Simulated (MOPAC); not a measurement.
**CH2FNSSi (SMILES FC1=N[SiH2]S1) at PM7-**

What is the adiabatic ionisation energy of CH2FNSSi at PM7-? 

The results are computed with MOPAC 23.2.5.

3 further runs of the same task are left out: 3 set aside as unsound or not needed.

## (1) The structure to begin with

CH2FNSSi: 7 atoms, total charge 0, spin state singlet. As SMILES, `FC1=N[SiH2]S1`. All atoms were displaced at random from a relaxed shape. The run starts from this shape.

Bond lengths: F1–C2 1.313 Å, C2–N3 1.245 Å, N3–Si4 1.782 Å, C2–S5 1.780 Å, Si4–S5 2.181 Å, Si4–H6 1.458 Å, Si4–H7 1.467 Å. Some angles: F1–C2–N3 124.2°, F1–C2–S5 116.6°, N3–C2–S5 119.2°, C2–N3–Si4 91.8°, N3–Si4–S5 82.2°, C2–S5–Si4 66.8°, N3–Si4–H6 114.7°, N3–Si4–H7 114.5°, S5–Si4–H6 115.3°, S5–Si4–H7 114.2°.

## (2) A geometry optimisation at PM7-

input.mop

```
PM7- SINGLET GNORM=0.05 BONDS DISP EF CYCLES=300 PRECISE AUX(PRECISION=6) THREADS=1
CH2FNSSi

F      1.144350 1    -1.935704 1     1.134339 1
C      0.545091 1    -0.933354 1     0.534323 1
N     -0.659721 1    -0.924233 1     0.222525 1
Si    -0.529076 1     0.715698 1    -0.462312 1
S      1.549321 1     0.486765 1     0.158064 1
H     -1.284149 1     1.735921 1     0.254613 1
H     -0.718191 1     0.784005 1    -1.915283 1
```

Started as:

```console
mopac input.mop
```

input.out:

```text
MOPAC v23.2.5
PM7- CALCULATION RESULTS
[...]
 *  GNORM      - EXIT WHEN GRADIENT NORM DROPS BELOW 0.050
[...]
           Empirical Formula: C H2 N F Si S  =     7 atoms
      MOLECULAR POINT GROUP   :   Cs
[...]
 CYCLE:     1 TIME:   0.008 TIME LEFT:  2.00D  GRAD.:   149.077 HEAT: -21.57313
[...]
 CYCLE:    26 TIME:   0.000 TIME LEFT:  2.00D  GRAD.:     0.016 HEAT: -26.98501
[...]
     SCF FIELD WAS ACHIEVED
[...]
                              SUM =        -26.98501 KCAL/MOL = FINAL HEAT OF FORMATION
          TOTAL ENERGY            =      -1079.75693 EV
          ELECTRONIC ENERGY       =      -2880.69798 EV
          CORE-CORE REPULSION     =       1800.94105 EV
          COSMO AREA              =        124.48 SQUARE ANGSTROMS
          COSMO VOLUME            =        117.27 CUBIC ANGSTROMS
          GRADIENT NORM           =          0.01615          =       0.00610 PER ATOM
          IONIZATION POTENTIAL    =         10.102859 EV
          HOMO LUMO ENERGIES (EV) =        -10.103 -1.718
          NO. OF FILLED LEVELS    =         14
          MOLECULAR WEIGHT        =        107.1774         POINT GROUP:  Cs
[...]
                             CARTESIAN COORDINATES
   1    F        1.142008942    -2.008148354     1.162617895
   2    C        0.577879615    -0.989425847     0.568530715
   3    N       -0.661325812    -0.919540246     0.222834414
   4   Si       -0.525435124     0.750677138    -0.481964890
   5    S        1.547527208     0.534257420     0.140586252
   6    H       -1.324480129     1.750044465     0.213775866
   7    H       -0.784004830     0.807976356    -1.914146621
           Empirical Formula: C H2 N F Si S  =     7 atoms
      MOLECULAR POINT GROUP   :   Cs
[...]
              NET ATOMIC CHARGES AND DIPOLE CONTRIBUTIONS
  ATOM NO.   TYPE          CHARGE      No. of ELECS.   s-Pop       p-Pop       d-Pop
    1          F          -0.110081        7.1101     1.96600     5.14408
    2          C           0.364828        3.6352     1.14949     2.48568
    3          N          -0.495706        5.4957     1.77511     3.72059
    4         Si           0.221923        3.7781     0.88544     2.70969     0.18294
    5          S          -0.167095        6.1671     1.91844     4.15512     0.09354
    6          H           0.093065        0.9069     0.90694
    7          H           0.093065        0.9069     0.90693
 DIPOLE           X         Y         Z       TOTAL
 POINT-CHG.    -0.761     3.032    -1.536     3.483
 HYBRID         0.948    -0.547     0.483     1.197
 SUM            0.187     2.485    -1.053     2.705
[...]
 * JOB ENDED NORMALLY *
[...]
```

Wall time 0.14 s (1 thread of Arm Neoverse V1, shared host).

Steps, from the record of the run:

```tsv
step	energy from the first frame kept (eV)	largest force (eV/Å)
0	0.0000	4.3607
2	-0.1795	1.7197
4	-0.2116	0.8514
6	-0.2279	0.1422
8	-0.2321	0.1331
10	-0.2336	0.0603
12	-0.2343	0.0338
14	-0.2346	0.0190
16	-0.2346	0.0090
18	-0.2346	0.0070
20	-0.2347	0.0070
22	-0.2347	0.0062
24	-0.2347	0.0014
25	-0.2347	0.0004
```

After the run. Bond lengths: F1–C2 1.307 Å, C2–N3 1.288 Å, N3–Si4 1.818 Å, C2–S5 1.856 Å, Si4–S5 2.175 Å, Si4–H6 1.456 Å, Si4–H7 1.456 Å. Some angles: F1–C2–N3 125.4°, F1–C2–S5 121.3°, N3–C2–S5 113.3°, C2–N3–Si4 94.7°, N3–Si4–S5 82.5°, C2–S5–Si4 69.5°, N3–Si4–H6 113.8°, N3–Si4–H7 113.8°, S5–Si4–H6 117.0°, S5–Si4–H7 117.0°.

## (3) The doublet cation: a structure relaxation at PM7-

ch2fnssi.mop

```
CHARGE=1 GNORM=0.05 DISP CYCLES=300 PM7- AUX(PRECISION=6) THREADS=1


F 1.142009 1 -2.008148 1 1.162618 1
C 0.577880 1 -0.989426 1 0.568531 1
N -0.661326 1 -0.919540 1 0.222834 1
Si -0.525435 1 0.750677 1 -0.481965 1
S 1.547527 1 0.534257 1 0.140586 1
H -1.324480 1 1.750044 1 0.213776 1
H -0.784005 1 0.807976 1 -1.914147 1
```

Started as:

```console
mopac ch2fnssi.mop
```

ch2fnssi.out:

```text
MOPAC v23.2.5
PM7- CALCULATION RESULTS
[...]
 *  GNORM      - EXIT WHEN GRADIENT NORM DROPS BELOW 0.050
[...]
           Empirical Formula: C H2 N F Si S  =     7 atoms
      MOLECULAR POINT GROUP   :   Cs
[...]
 CYCLE:     1 TIME:   0.008 TIME LEFT:  2.00D  GRAD.:    42.411 HEAT:  198.7236
[...]
 CYCLE:    21 TIME:   0.008 TIME LEFT:  2.00D  GRAD.:     0.045 HEAT:  196.8251
[...]
     SCF FIELD WAS ACHIEVED
[...]
                              SUM =        196.82506 KCAL/MOL = FINAL HEAT OF FORMATION
          TOTAL ENERGY            =      -1070.05161 EV
          ELECTRONIC ENERGY       =      -2860.44587 EV
          CORE-CORE REPULSION     =       1790.39426 EV
          COSMO AREA              =        125.70 SQUARE ANGSTROMS
          COSMO VOLUME            =        118.56 CUBIC ANGSTROMS
          GRADIENT NORM           =          0.04497          =       0.01700 PER ATOM
          IONIZATION POTENTIAL    =         15.413974 EV
          ALPHA SOMO LUMO (EV)    =        -15.623 -7.589
          BETA  SOMO LUMO (EV)    =        -15.414 -9.259
          NO. OF ALPHA ELECTRONS  =         14
          NO. OF BETA  ELECTRONS  =         13
          MOLECULAR WEIGHT        =        107.1774         POINT GROUP:  Cs
[...]
                             CARTESIAN COORDINATES
   1    F        1.155966814    -2.029331650     1.175614664
   2    C        0.587950277    -1.019973095     0.584354579
   3    N       -0.628967387    -0.891298029     0.218567085
   4   Si       -0.587479941     0.770650210    -0.506796202
   5    S        1.569111440     0.521926156     0.151837344
   6    H       -1.336207618     1.790362682     0.227627033
   7    H       -0.782482150     0.823908357    -1.955520767
           Empirical Formula: C H2 N F Si S  =     7 atoms
      MOLECULAR POINT GROUP   :   Cs
[...]
              NET ATOMIC CHARGES AND DIPOLE CONTRIBUTIONS
  ATOM NO.   TYPE          CHARGE      No. of ELECS.   s-Pop       p-Pop       d-Pop
    1          F          -0.010653        7.0107     1.96795     5.04270
    2          C           0.270472        3.7295     1.15421     2.57531
    3          N          -0.357287        5.3573     1.75290     3.60439
    4         Si           0.332706        3.6673     0.93814     2.56215     0.16700
    5          S           0.496564        5.5034     1.91218     3.48007     0.11119
    6          H           0.134089        0.8659     0.86591
    7          H           0.134109        0.8659     0.86589
 DIPOLE           X         Y         Z       TOTAL
 POINT-CHG.     0.898     5.467    -2.192     5.958
 HYBRID         0.788    -0.532     0.434     1.045
 SUM            1.686     4.935    -1.758     5.503
[...]
                    (S**2)  =    0.777179
[...]
 * JOB ENDED NORMALLY *
[...]
```

Run time: 0.14 s. Hardware: 1 thread of Arm Neoverse V1, shared host.

Step by step:

```tsv
step	energy from the first frame kept (eV)	largest force (eV/Å)
0	0.0000	1.2257
1	-0.0324	1.5290
2	-0.0604	1.6287
3	-0.0712	0.8906
4	-0.0774	0.3558
5	-0.0806	0.2191
6	-0.0807	0.1742
7	-0.0818	0.0721
8	-0.0821	0.0410
9	-0.0823	0.0258
10	-0.0823	0.0098
11	-0.0823	0.0060
12	-0.0823	0.0048
13	-0.0823	0.0043
14	-0.0823	0.0030
15	-0.0823	0.0025
16	-0.0823	0.0021
17	-0.0823	0.0021
18	-0.0823	0.0019
19	-0.0823	0.0016
20	-0.0823	0.0009
```

After the run. Bond lengths: F1–C2 1.300 Å, C2–N3 1.277 Å, N3–Si4 1.814 Å, C2–S5 1.878 Å, Si4–S5 2.269 Å, Si4–H6 1.463 Å, Si4–H7 1.463 Å. Some angles: F1–C2–N3 128.7°, F1–C2–S5 120.9°, N3–C2–S5 110.4°, C2–N3–Si4 100.7°, N3–Si4–S5 78.8°, C2–S5–Si4 70.1°, N3–Si4–H6 115.2°, N3–Si4–H7 115.2°, S5–Si4–H6 114.7°, S5–Si4–H7 114.7°.

## (4) What came out

Level: PM7-.

| quantity | value |
| --- | --- |
| run 1, PM7-: total energy at the end | -39.68034 Eh |
| run 1, PM7-: dipole moment | 2.71 D |
| run 1, PM7-: HOMO energy | -10.10 eV |
| run 1, PM7-: LUMO energy | -1.72 eV |
| run 1, PM7-: HOMO–LUMO gap | 8.38 eV |
| run 1, PM7-: heat of formation | -27.0 kcal/mol |
| doublet cation: total energy at the end | -39.32367 Eh |
| doublet cation: HOMO energy (over α and β) | -15.41 eV |
| doublet cation: LUMO energy (over α and β) | -9.26 eV |
| doublet cation: heat of formation | 196.8 kcal/mol |
| doublet cation: ⟨S²⟩ | 0.777 |
| adiabatic ionisation energy (to the doublet cation, no zero-point term) | 9.705 eV |

**Reading.** The adiabatic ionisation energy (to the doublet cation, no zero-point term) is 9.71 eV (936 kJ/mol). The optimisation (run 1, PM7-) took 25 steps and changed the energy by -0.235 eV. The optimisation (doublet cation) took 20 steps and changed the energy by -0.082 eV.
